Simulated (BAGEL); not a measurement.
# MgBr (SMILES [Mg][Br]) at CASPT2(9,8)/6-31G(d) (density fitting with qzvpp-jkfit, spherical functions)

Aim: the vertical ionisation energy of MgBr at CASPT2(9,8)/6-31G* (density fitting with qzvpp-jkfit, spherical functions), from 2 runs. 

The results are computed with BAGEL 1.2.2.

14 further runs of the same task are left out: 4 that didn't finish, 10 set aside as unsound or not needed.

## 1. The molecule

MgBr has 2 atoms, charge 0, and is taken as a doublet. SMILES: `[Mg][Br]`. The coordinates come from a PBE0-D4/def2-TZVP relaxation.

Bond lengths: Mg1–Br2 2.369 Å.

## 2. A single-point energy at CASPT2(9,8)/6-31G(d) (density fitting with qzvpp-jkfit, spherical functions)

The input, input.json:

```json
{ "bagel" : [

{
  "title" : "molecule",
  "basis" : "6-31gs.json",
  "df_basis" : "qzvpp-jkfit",
  "angstrom" : "true",
  "geometry" : [
    { "atom" : "Mg", "xyz" : [      -0.994600,       0.306400,      -0.519100 ] },
    { "atom" : "Br", "xyz" : [       1.024100,      -0.366500,       0.523200 ] }
  ]
},

{ "title" : "hf", "charge" : 1 },

{ "title" : "casscf", "nstate" : 1, "nact" : 8, "nclosed" : 19, "nspin" : 1, "maxiter" : 200, "natocc" : "true" },

{ "title" : "print", "file" : "orbitals.molden", "orbitals" : "true" },

{ "title" : "smith", "method" : "caspt2", "ms" : "true", "xms" : "true", "sssr" : "true", "shift" : 0.0, "ncore" : 10 }

]}
```

The basis set 6-31G* is read from a file made from the Basis Set Exchange's data (not shown).

On the command line:

```bash
$ BAGEL_NUM_THREADS=1 BAGEL input.json > input.out
```

The log of the run:

```text
* using 1 threads per process

  ===============================================================
  ===============================================================

  *** Geometry ***

  { "atom" : "Mg", "xyz" : [     -1.879522,      0.579012,     -0.980957 ] },
  { "atom" : "Br", "xyz" : [      1.935269,     -0.692585,      0.988705 ] },

  Number of auxiliary basis functions:      378

  Since a DF basis is specified, we compute 2- and 3-index integrals:
    o Being stored without compression. Storage requirement is 0.008 GB

  Number of basis functions:       50
  Number of electrons      :       47

    * METHOD: MOLECULE                             0.12

  *** RHF ***

  === Nuclear Repulsion ===
    93.7996729236

      * DIIS with orbital gradients will be used.

[... 6 lines left out ...]
    * SCF iteration converged.
[... 1 line left out ...]
    * Permanent dipole moment:
[... 22 lines left out ...]
    * Second-order optimization converged. *
[... 11 lines left out ...]
     * ci vector, state   0, <S^2> = 0.7500
       2222a...     0.9878725045
       222.a2..     0.0543039776

    * METHOD: CASSCF                               2.45

    * METHOD: PRINT                                0.00

  === SMITH program ===

    * freezing 10 orbitals

    * Approximate memory requirement for SMITH calulation per MPI process:
      o Storage requirement for T-amplitude, lambda, and residual is 0.00 GB
      o Storage requirement for MO integrals is 0.00 GB
    * Calculating and saving rdm4f

    * Zeroth order energy : state  0       -4.4247464636

    * CASPT2 iteration is performed using redundant basis

      ---- iteration ----

        0    -0.22572422     0.00626828      0.09
        1    -0.22678705     0.00081037      0.09
        2    -0.22682539     0.00011222      0.09
        3    -0.22682633     0.00002111      0.09
        4    -0.22682638     0.00000409      0.09
        5    -0.22682638     0.00000058      0.09

      -------------------

    * CASPT2 energy : state  0    -2772.0405982246
        reference weight              0.9511787797

    * METHOD: SMITH                                1.53

  ===============================================================
```

Wall time 4.8 s (1 thread of Arm Neoverse V2, shared host); peak memory 0.25 GiB.

## 3. The singlet cation

The input, input.json:

```json
{ "bagel": [

{
  "title": "molecule",
  "basis": "6-31gs.json",
  "df_basis": "qzvpp-jkfit",
  "angstrom": true,
  "geometry": [
    { "atom": "Mg", "xyz": [   -0.994600,    0.306400,   -0.519100 ] },
    { "atom": "Br", "xyz": [    1.024100,   -0.366500,    0.523200 ] }
  ]
},
{ "title": "hf", "charge": 1 },
{ "title": "casscf", "nstate": 1, "nact": 8, "nclosed": 19, "charge": 1, "maxiter": 200, "natocc": true },
{ "title": "print", "file": "orbitals.molden", "orbitals": true },
{ "title": "smith", "method": "caspt2", "ms": true, "xms": true, "sssr": true, "shift": 0.0, "ncore": 10 }

]}
```

The basis set 6-31G* is read from a file made from the Basis Set Exchange's data (not shown).

On the command line:

```bash
$ BAGEL_NUM_THREADS=1 BAGEL input.json > input.out
```

The log of the run:

```text
* using 1 threads per process

  ===============================================================
  ===============================================================

  *** Geometry ***

  { "atom" : "Mg", "xyz" : [     -1.879522,      0.579012,     -0.980957 ] },
  { "atom" : "Br", "xyz" : [      1.935269,     -0.692585,      0.988705 ] },

  Number of auxiliary basis functions:      378

  Since a DF basis is specified, we compute 2- and 3-index integrals:
    o Being stored without compression. Storage requirement is 0.008 GB

  Number of basis functions:       50
  Number of electrons      :       47

    * METHOD: MOLECULE                             0.12

  *** RHF ***

  === Nuclear Repulsion ===
    93.7996729236

      * DIIS with orbital gradients will be used.

[... 6 lines left out ...]
    * SCF iteration converged.
[... 1 line left out ...]
    * Permanent dipole moment:
[... 22 lines left out ...]
    * Second-order optimization converged. *
[... 11 lines left out ...]
     * ci vector, state   0, <S^2> = -0.0000
       2222....    -0.9806827116
       222.2...     0.0980978119

    * METHOD: CASSCF                               4.79

    * METHOD: PRINT                                0.00

  === SMITH program ===

    * freezing 10 orbitals

    * Approximate memory requirement for SMITH calulation per MPI process:
      o Storage requirement for T-amplitude, lambda, and residual is 0.00 GB
      o Storage requirement for MO integrals is 0.00 GB
    * Calculating and saving rdm4f

    * Zeroth order energy : state  0       -5.7953937112

    * CASPT2 iteration is performed using redundant basis

      ---- iteration ----

        0    -0.21452510     0.00756593      0.08
        1    -0.21587478     0.00101214      0.09
        2    -0.21592963     0.00019378      0.09
        3    -0.21593110     0.00003221      0.09
        4    -0.21593117     0.00000799      0.09
        5    -0.21593118     0.00000096      0.09

      -------------------

    * CASPT2 energy : state  0    -2771.7644572871
        reference weight              0.9566109174

    * METHOD: SMITH                                1.62

  ===============================================================
```

Wall time 7.2 s (1 thread of Arm Neoverse V2, shared host); peak memory 0.3 GiB.

## 4. Summary of results

At CASPT2(9,8)/6-31G* (density fitting with qzvpp-jkfit, spherical functions), 10 core orbitals frozen:

| quantity | value |
| --- | --- |
| doublet MgBr: total energy | -2772.04060 Eh |
| singlet cation: total energy | -2771.76446 Eh |
| vertical ionisation energy (to the singlet cation) | 7.514 eV |

In words: Removing an electron at fixed nuclei costs 7.51 eV (173 kcal/mol). Only the singlet of the ionised species was computed; a triplet could lie lower.
